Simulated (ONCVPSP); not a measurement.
**Cadmium: generating and testing an ONCV potential**

Task: generate the file, and judge it by its errors in other configurations, its logarithmic derivatives, its ghosts and its cutoff.

Method: ONCVPSP 4.0.1.1 (patched build), PBE, scalar-relativistic.

## Step 1: The atom and the settings

Typed settings, in words:

```
element                 : cadmium (Cd, Z = 48)
type                    : optimised norm-conserving Vanderbilt (ONCV)
frozen core             : [Ar] 3d10 4s2
valence charge          : 18
reference configuration : 4p6 4d10 5s2
partial waves           : 5s: rc 2.40 bohr, ncon 4, nbas 8, qcut 3.1 1/bohr, 3 projectors, debl 3.7 Ha; 4p: rc 0.90 bohr, ncon 3, nbas 6, qcut 11.1 1/bohr, 2 projectors, debl 3.7 Ha; 4d: rc 0.90 bohr, ncon 3, nbas 7, qcut 10.4 1/bohr, local
local potential         : the d channel
core correction         : polynomial model core, fcfact 0.3
```

The outer shells as boxes (Hund's rule for the drawing; the calculation is spin-unpolarised):

```
[Ar] core
3d [↑↓][↑↓][↑↓][↑↓][↑↓]
4s [↑↓]
4p [↑↓][↑↓][↑↓]
4d [↑↓][↑↓][↑↓][↑↓][↑↓]
5s [↑↓]
```

The nodes and maxima of the atom's own shells, from an earlier all-electron run, set the scale for the radii.

All-electron outer shells of the reference configuration (PBE, scalar-relativistic, ld1.x):

| shell | level (eV) | outermost node (bohr) | outermost maximum (bohr) |
| --- | --- | --- | --- |
| 4s | -105.92 | 0.43 | 0.79 |
| 4p | -66.97 | 0.43 | 0.84 |
| 4d | -11.73 | 0.42 | 0.98 |
| 5s | -5.66 | 1.07 | 2.35 |
| 5p | -1.18 | 1.20 | 3.33 |

## Step 2: Generation

Cd.dat

```
# ATOM AND REFERENCE CONFIGURATION
# atsym  z   nc   nv     iexc    psfile
  Cd 48.00    7    3        4      upf
#
#   n    l    f
    1    0    2.00
    2    0    2.00
    2    1    6.00
    3    0    2.00
    3    1    6.00
    3    2   10.00
    4    0    2.00
    4    1    6.00
    4    2   10.00
    5    0    2.00
#
# PSEUDOPOTENTIAL AND OPTIMIZATION
# lmax
    2
#
#   l,   rc,      ep,       ncon, nbas, qcut
    0    2.40    0.00    4    8    3.10
    1    0.90    0.00    3    6   11.10
    2    0.90    0.00    3    7   10.40
#
# LOCAL POTENTIAL
# lloc, lpopt,  rc(5),   dvloc0
    2    5    0.90    0.00
#
# VANDERBILT-KLEINMAN-BYLANDER PROJECTORs
# l, nproj, debl
    0    3    3.70
    1    2    3.70
    2    0    2.10
#
# MODEL CORE CHARGE
# icmod, fcfact, rcfact
    1    0.30    0.00
#
# LOG DERIVATIVE ANALYSIS
# epsh1, epsh2, depsh
   -4.00    5.00    0.02
#
# OUTPUT GRID
# rlmax, drl
    6.00    0.01
#
# TEST CONFIGURATIONS
# ncnf
    4
# nvcnf
#   n    l    f
    3
    4    1    6.00
    4    2   10.00
    5    0    1.00
#
    3
    4    1    6.00
    4    2   10.00
    5    0    0.00
#
    3
    4    1    6.00
    4    2    9.00
    5    0    0.00
#
    3
    4    1    5.00
    4    2   10.00
    5    0    2.00
#
```

The run is started by

```bash
$ oncvpsp.x < Cd.dat > Cd.out
```

Output in Cd.out (without the consistency checks and plot data):

```text
ONCVPSP  (Optimized Norm-Conservinng Vanderbilt PSeudopotential)
scalar-relativistic version 4.0.1.1, modified

#   n    l    f        energy (Ha)
    1    0    2.00    -9.7480415E+02
    2    0    2.00    -1.4472074E+02
    2    1    6.00    -1.2985396E+02
    3    0    2.00    -2.6972884E+01
    3    1    6.00    -2.2096279E+01
    3    2   10.00    -1.4465898E+01
    4    0    2.00    -3.8924178E+00
    4    1    6.00    -2.4610094E+00
    4    2   10.00    -4.3118281E-01
    5    0    2.00    -2.0799133E-01

Reference configufation results
  iterations    25
  all-electron total energy (Ha)   -5.59465379D+03

Begin loop to  construct optimized pseudo wave functions
and semi-local pseudopoentials for all angular momenta

   Wellstate for l =  0  n =  8
     eigenvalue =   3.4920
     asymptotic potential =   3.9920
     half-point radius =  4.3814

   Wellstate for l =  0  n =  9
     eigenvalue =   7.1920
     asymptotic potential =   7.6920
     half-point radius =  3.8572

Calculating optimized projector #   1

 for l=   0

    Fraction of norm inside rc  0.375563
    Optimizing pswf for qcut=   3.11 a_B^-1,  ecut=   4.83 Ha
    Residual kinetic energy error=  4.64D-04 Ha

    Energy error per electron        Cutoff
         Ha          eV             Ha
         0.01000     0.27211        2.75
         0.00100     0.02721        4.30
         0.00010     0.00272       14.02
         0.00001     0.00027       28.64

Calculating optimized projector #   2

 for l=   0

    Fraction of norm inside rc  0.134548
    Optimizing pswf for qcut=   3.11 a_B^-1,  ecut=   4.83 Ha
    Residual kinetic energy error=  1.70D-01 Ha

    Energy error per electron        Cutoff
         Ha          eV             Ha
         0.01000     0.27211       11.86
         0.00100     0.02721       36.24
         0.00010     0.00272       42.01
         0.00001     0.00027       52.73

Calculating optimized projector #   3

 for l=   0

    Fraction of norm inside rc  0.117045
    Optimizing pswf for qcut=   3.11 a_B^-1,  ecut=   4.83 Ha
    Residual kinetic energy error=  6.24D-01 Ha

    Energy error per electron        Cutoff
         Ha          eV             Ha
         0.01000     0.27211       20.12
         0.00100     0.02721       37.80
         0.00010     0.00272       44.60
         0.00001     0.00027       63.25

   Wellstate for l =  1  n =  6
     eigenvalue =   1.2390
     asymptotic potential =   1.7390
     half-point radius =  3.9303

Calculating optimized projector #   1

 for l=   1

    Fraction of norm inside rc  0.467128
    Optimizing pswf for qcut=  11.11 a_B^-1,  ecut=  61.74 Ha
    Residual kinetic energy error=  1.17D-04 Ha

    Energy error per electron        Cutoff
         Ha          eV             Ha
         0.01000     0.27211       41.61
         0.00100     0.02721       52.84
         0.00010     0.00272       63.26
         0.00001     0.00027      137.99

Calculating optimized projector #   2

 for l=   1

    Fraction of norm inside rc  0.031519
    Optimizing pswf for qcut=  11.11 a_B^-1,  ecut=  61.74 Ha
    Residual kinetic energy error=  5.21D-05 Ha

    Energy error per electron        Cutoff
         Ha          eV             Ha
         0.01000     0.27211       23.99
         0.00100     0.02721       42.93
         0.00010     0.00272       54.73
         0.00001     0.00027      194.39

Calculating optimized projector #   1

 for l=   2

    Fraction of norm inside rc  0.261531
    Optimizing pswf for qcut=  10.42 a_B^-1,  ecut=  54.27 Ha
    Residual kinetic energy error=  1.28D-04 Ha

    Energy error per electron        Cutoff
         Ha          eV             Ha
         0.01000     0.27211       31.07
         0.00100     0.02721       42.14
         0.00010     0.00272       58.13
         0.00001     0.00027      258.97

Construct Vanderbilt / Kleinmman-Bylander projectors

B matrix Hermiticity error, ll=   0
   1   2    1.4891E-04
   1   3   -1.8216E-04
   2   3    2.4204E-04

  Orthonormal projector coefficients  1.6374E+01  5.4944E+00  1.2608E+00

B matrix Hermiticity error, ll=   1
   1   2   -4.9960E-04

  Orthonormal projector coefficients  1.0267E+01  1.4583E+00

Model core correction analysis
  based on d2Exc/dn_idn_j

d2excae - all-electron derivatives

   -2.902383D-02   -2.085237D-02   -2.028813D-03
   -2.086421D-02   -1.947060D-02   -4.767167D-03
   -2.118213D-03   -5.289887D-03   -7.611222D-03

d2excps - pseudofunction derivatives with no core correction

   -3.535814D-02   -2.472736D-02   -1.848092D-03
   -2.473949D-02   -2.178820D-02   -5.101689D-03
   -1.938441D-03   -5.630178D-03   -7.642931D-03

rms 2nd derivative error    2.902523E-03

Polynomial model core charge

d2excps - pseudofunction derivatives with core correction

   -2.937701D-02   -2.132885D-02   -1.795565D-03
   -2.134070D-02   -1.970563D-02   -5.017761D-03
   -1.884932D-03   -5.540489D-03   -7.562495D-03

rms 2nd derivative error    3.110623E-04

Pseudoatom total energy -129.122000

Diagnostic tests using Vanderbilt-Kleinman-Bylander pseudopotentials
  1 or more projectors used as specified by nproj input data

   l    rcore       rmatch      e in        delta e   norm test  slope test

   0   2.4130091   2.4862732  -0.2079913  -0.0000007   1.0000201   1.0000337
   0   2.4130091   2.4862732   3.4920087   0.0000635   1.0002509   1.0002509
   0   2.4130091   2.4862732   7.1920087   0.0000423   1.0003311   1.0003311

   1   0.9046698   0.9321376  -2.4610094   0.0000627   1.0002138   1.0004912
   1   0.9046698   0.9321376   1.2389906   0.0004723   1.0006062   1.0006062

   2   0.9046698   0.9321376  -0.4311828   0.0000315   1.0000133   1.0004824

 Testing for bound ghosts
   n   l    E NL Schr. Eq   E Basis Diag.   E Cutoff

   1   0       -0.207992       -0.205102     59.62

   2   1       -2.460947       -2.456422    187.44

 Testing for highly-localized positive-energy ghosts
       l    <radius>/rc     E Basis Diag.   E Cutoff

       0        0.235174        1.900270     59.62  WARNING - GHOST(+)

Test configuration 0

   n   l     f        eae           eps        diff
   1   0  2.0000 -974.80415051
   2   0  2.0000 -144.72073712
   2   1  6.0000 -129.85395751
   3   0  2.0000  -26.97288408
   3   1  6.0000  -22.09627933
   3   2 10.0000  -14.46589821
   4   0  2.0000   -3.89241777
   4   1  6.0000   -2.46100938   -2.46094664    6.27D-05
   4   2 10.0000   -0.43118281   -0.43115130    3.15D-05
   5   0  2.0000   -0.20799133   -0.20799200   -6.75D-07

    Total energies and differences
      AE_ref= -5.59465379D+03  AE_tst= -5.59465379D+03  dif=  0.00D+00
      PS_ref= -1.29122000D+02  PS_tst= -1.29122000D+02  dif= -1.71D-13
      PSP excitation error=  1.71D-13

Test configuration 1

   n   l     f        eae           eps        diff
   1   0  2.0000 -975.12921192
   2   0  2.0000 -145.04234602
   2   1  6.0000 -130.17575104
   3   0  2.0000  -27.29540877
   3   1  6.0000  -22.41879549
   3   2 10.0000  -14.78814194
   4   0  2.0000   -4.21716031
   4   1  6.0000   -2.78634523   -2.78431445    2.03D-03
   4   2 10.0000   -0.75373988   -0.75281647    9.23D-04
   5   0  1.0000   -0.47988107   -0.48044914   -5.68D-04

    Total energies and differences
      AE_ref= -5.59465379D+03  AE_tst= -5.59431303D+03  dif=  3.41D-01
      PS_ref= -1.29122000D+02  PS_tst= -1.28780944D+02  dif=  3.41D-01
      PSP excitation error= -2.92D-04

Test configuration 2

   n   l     f        eae           eps        diff
   1   0  2.0000 -975.50170953
   2   0  2.0000 -145.40966469
   2   1  6.0000 -130.54335276
   3   0  2.0000  -27.66369488
   3   1  6.0000  -22.78706887
   3   2 10.0000  -15.15605816
   4   0  2.0000   -4.58725149
   4   1  6.0000   -3.15675576   -3.15203965    4.72D-03
   4   2 10.0000   -1.11878103   -1.11678302    2.00D-03

    Total energies and differences
      AE_ref= -5.59465379D+03  AE_tst= -5.59368366D+03  dif=  9.70D-01
      PS_ref= -1.29122000D+02  PS_tst= -1.28150315D+02  dif=  9.72D-01
      PSP excitation error= -1.55D-03

Test configuration 3

   n   l     f        eae           eps        diff
   1   0  2.0000 -976.13628752
   2   0  2.0000 -146.04998470
   2   1  6.0000 -131.18339151
   3   0  2.0000  -28.29800250
   3   1  6.0000  -23.42139061
   3   2 10.0000  -15.79142292
   4   0  2.0000   -5.19779048
   4   1  6.0000   -3.75834972   -3.75361139    4.74D-03
   4   2  9.0000   -1.68395636   -1.68158012    2.38D-03

    Total energies and differences
      AE_ref= -5.59465379D+03  AE_tst= -5.59228686D+03  dif=  2.37D+00
      PS_ref= -1.29122000D+02  PS_tst= -1.26755561D+02  dif=  2.37D+00
      PSP excitation error=  4.95D-04

Test configuration 4

   n   l     f        eae           eps        diff
   1   0  2.0000 -975.47464605
   2   0  2.0000 -145.34765588
   2   1  6.0000 -130.48513399
   3   0  2.0000  -27.58980768
   3   1  6.0000  -22.71340732
   3   2 10.0000  -15.08174660
   4   0  2.0000   -4.45378056
   4   1  5.0000   -3.01004286   -3.01395181   -3.91D-03
   4   2 10.0000   -0.93565572   -0.93832423   -2.67D-03
   5   0  2.0000   -0.54022596   -0.53764643    2.58D-03

    Total energies and differences
      AE_ref= -5.59465379D+03  AE_tst= -5.59192699D+03  dif=  2.73D+00
      PS_ref= -1.29122000D+02  PS_tst= -1.26391636D+02  dif=  2.73D+00
      PSP excitation error= -3.57D-03
```

It took 5.1 s on 1 thread of Neoverse-N1, shared host.

Partial waves on a coarse radial grid (AE all-electron, PS pseudo):

```
r (bohr)    4p AE   4p PS    5s AE   5s PS
   0.120   0.1364  0.0278  -0.0826  0.0057
   0.240  -0.6174  0.1283   0.1762  0.0130
   0.360  -0.3685  0.3259   0.0945  0.0239
   0.480   0.2692  0.6034  -0.1189  0.0405
   0.600   0.7964  0.8896  -0.2609  0.0645
   0.720   1.0854  1.0957  -0.2882  0.0969
   0.840   1.1696  1.1693  -0.2265  0.1374
   0.960   1.1216  1.1214  -0.1146  0.1846
   1.080   1.0050  1.0048   0.0162  0.2368
   1.200   0.8629  0.8628   0.1458  0.2922
   1.320   0.7203  0.7202   0.2637  0.3492
   1.440   0.5897  0.5896   0.3649  0.4066
   1.560   0.4761  0.4760   0.4484  0.4627
   1.680   0.3805  0.3805   0.5146  0.5152
   1.800   0.3018  0.3018   0.5652  0.5614
   1.920   0.2381  0.2380   0.6020  0.5986
   2.040   0.1870  0.1869   0.6270  0.6253
   2.160   0.1463  0.1463   0.6420  0.6415
   2.280   0.1142  0.1142   0.6486  0.6486
   2.400   0.0889  0.0889   0.6484  0.6484
   2.520   0.0691  0.0691   0.6425  0.6425
   2.640   0.0536  0.0536   0.6320  0.6320
   2.760   0.0416  0.0416   0.6180  0.6180
   2.880   0.0322  0.0322   0.6011  0.6011
   3.000   0.0249  0.0249   0.5820  0.5820
   3.120   0.0192  0.0192   0.5614  0.5614
```

Densities times 4π (e/bohr³); a dash where the program caps the true core:

```
r (bohr)  pseudo valence  true core  model core
   0.120          0.4106          –         124
   0.360           9.057          –       88.31
   0.600           24.79      30.36       26.36
   0.840           23.31      5.547       5.547
   1.080           12.71      1.621       1.621
   1.320           5.829     0.4312      0.4312
   1.560           2.679     0.1058      0.1058
   1.800           1.325    0.02493     0.02493
   2.040          0.7194   0.005794    0.005794
   2.280          0.4217   0.001342    0.001342
   2.520          0.2612  0.0003109   0.0003109
   2.760          0.1682  7.229e-05   7.229e-05
   3.000          0.1112  1.688e-05   1.688e-05
```

## Step 3: The configuration tests of the same run

The tests as a table, with energies relative to 4p6 4d10 5s2.

```tsv
valence configuration	charge	ΔE all-electron (eV)	error AE − PS (meV)
4p6 4d10 5s1	+1	9.273	-7.9
4p6 4d10 5s0	+2	26.399	-42
4p6 4d9 5s0	+3	64.408	+13
4p5 4d10 5s2	+1	74.200	-97
```

## Step 4: Scattering by logarithmic derivatives

Taken from the files of the generation run. The phase is arctan(r·R′/R) of the radial function R, unwrapped, with energies in Ha. A pole is an energy at which the radial function vanishes at the test radius. The pseudo phase is shifted by a multiple of π to meet the all-electron one at the reference energy. Levels narrower than the energy grid can be missing from the poles. The last column is the largest difference on the grid between −0.5 and +0.5 Ha.

```tsv
channel	radius (bohr)	reference (Ha)	poles AE	poles PS	window around the reference with phases within 0.05 rad (Ha)	largest difference near zero (rad)
s	2.44	-0.21	-3.88, 1.02	1.01, 1.91	-3.9 to 1.8	0.001
p	0.92	-2.46	none	none	the whole range	0.000
d	0.92	-0.43	none	none	the whole range	0.001
```

Phases (rad) along the scan:

```
E (Ha)    s AE     s PS    p AE    p PS
 -3.98   1.367   -1.755  -0.480  -0.480
 -3.50  -1.767   -1.772  -0.663  -0.663
 -3.02  -1.792   -1.795  -0.815  -0.815
 -2.54  -1.825   -1.827  -0.938  -0.938
 -2.06  -1.873   -1.875  -1.038  -1.037
 -1.58  -1.958   -1.960  -1.118  -1.118
 -1.10  -2.147   -2.148  -1.184  -1.184
 -0.62  -2.816   -2.818  -1.239  -1.238
 -0.14  -4.120   -4.120  -1.285  -1.285
  0.34  -4.521   -4.522  -1.324  -1.324
  0.82  -4.670   -4.672  -1.358  -1.358
  1.30  -4.764   -4.767  -1.387  -1.387
  1.78  -4.855   -4.871  -1.413  -1.413
  2.26  -4.995   -8.131  -1.437  -1.437
  2.74  -5.391   -8.529  -1.458  -1.458
  3.22  -6.889  -10.030  -1.477  -1.477
  3.70  -7.505  -10.647  -1.494  -1.495
  4.18  -7.667  -10.808  -1.511  -1.511
  4.66  -7.742  -10.884  -1.526  -1.526
```

## Step 5: Plane-wave cutoff and ghosts

From the same output: the cutoffs (Ha) at which the residual kinetic energy of the hardest occupied pseudo-wave falls to 1 and 0.1 mHa per electron are 53 Ha and 63 Ha.

The program's own ghost test: no bound ghost flagged; GHOST(+) flagged for s at 51.7 eV.

Cutoff (Ha) at which the first wave of each channel reaches a given error (Ha per electron):

```
  error     s      p      d
1.0e-02   2.8   41.6   31.1
3.2e-03   3.6   47.7   36.2
1.0e-03   4.3   52.8   42.1
3.2e-04   5.8   57.6   48.2
1.0e-04  14.0   63.3   58.1
3.2e-05  25.3  106.3  211.6
1.0e-05  28.6  138.0  259.0
```

## Step 6: Results

| quantity | value |
| --- | --- |
| cutoffs for 1 and 0.1 mHa per electron, occupied waves | 53 Ha and 63 Ha |
| bound ghosts | none found |
| GHOST(+) flags | s at 52 eV |
| largest test error (AE − PS) | -97 meV, for 4p5 4d10 5s2 |
| largest phase difference near zero energy, channels read | 0.001 rad |
| rms error of d²Exc/dn², without and with the model core | 2.90 and 0.31 mHa |

**Reading.** The worst unpolarised test, 4p5 4d10 5s2, is off by 97 meV on 74.2 eV; by total energies transferability rates as fair. That test lies far up in energy; among those under 40 eV, nearer to bonding, the largest error is 42 meV. It counts as hard, with 53 Ha needed at the looser tolerance. At the looser tolerance the 4p wave is the slowest; 4d needs 42 Ha. It is free of bound ghosts as far as tested. Near zero energy the phases of the channels with partial waves agree within 0.001 rad. The program also flags highly localised states, GHOST(+) (s).
